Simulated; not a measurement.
# BaB6: the cost of one run

Computed with an electronic-structure code (DFT PBE, scalar-relativistic, plane waves, PAW, unless a step's input says otherwise).

## 1. The system as given

Symmetry: R-3, No. 148, trigonal system. Conventional cell: a = 4.848 Å, b = 4.848 Å, c = 13.224 Å, α = 90.00°, β = 90.00°, γ = 120.00°. Ba (site symmetry -3) has 6 B at 1.75 Å as nearest neighbours. B (site symmetry 1) is surrounded by 1 Ba at 1.75 Å.

Structure file:

```cif
data_structure
_symmetry_space_group_name_H-M 'R-3:H'
_symmetry_Int_Tables_number 148
_cell_length_a 4.8475
_cell_length_b 4.8475
_cell_length_c 13.2242
_cell_angle_alpha 90.000
_cell_angle_beta 90.000
_cell_angle_gamma 120.000
_cell_volume 269.12
loop_
_atom_site_label
_atom_site_type_symbol
_atom_site_symmetry_multiplicity
_atom_site_Wyckoff_symbol
_atom_site_fract_x
_atom_site_fract_y
_atom_site_fract_z
_atom_site_occupancy
Ba1 Ba 3 a 0.00000 0.00000 0.00000 1
B1 B 18 f 0.29212 0.29748 0.07648 1
```

The cell is invented: species swapped into a database cell of CrF6 (R-3, No. 148), with Ba on the Cr sites and B on the F sites. Lengths come from tabulated atomic sizes and are only a guess.

## 2. A first look at the guess

Input file input.yaml:

```yaml
crystal:
  lattice:
    - [2.4237651, 1.39936143, 4.40806433]
    - [-2.4237651, 1.39936143, 4.40806433]
    - [0.0, -2.79872286, 4.40806433]
  atoms:
    - { symbol: Ba, position: [0.0, 0.0, 0.0] }
    - { symbol: B, position: [0.36859873, 0.0818433, 0.77900416] }
    - { symbol: B, position: [0.0818433, 0.77900416, 0.36859873] }
    - { symbol: B, position: [0.22099584, 0.63140127, 0.9181567] }
    - { symbol: B, position: [0.9181567, 0.22099584, 0.63140127] }
    - { symbol: B, position: [0.63140127, 0.9181567, 0.22099584] }
    - { symbol: B, position: [0.77900416, 0.36859873, 0.0818433] }
basis:
  ecutwfc: 420
kpoints:
  mp_grid: { grid: [6, 6, 6] }
hamiltonian:
  xc: pbe
scf:
  occupations: { method: gaussian, width: 0.1 }
  lower_state_search: "off"
output:
  forces: true
  stress: true
  eigenvalues: true
```

Run with:

```sh
$ dft run input.yaml --threads 1 --pin off --max-ram 2560MiB --backend cpu --events-out ev --progress --plain --runs-dir out
```

**Question.** How long does this run take on 1 thread of Arm Neoverse V1, shared host, and how much memory does it need?

About 6.7 s, with a peak of 0.37 GiB.
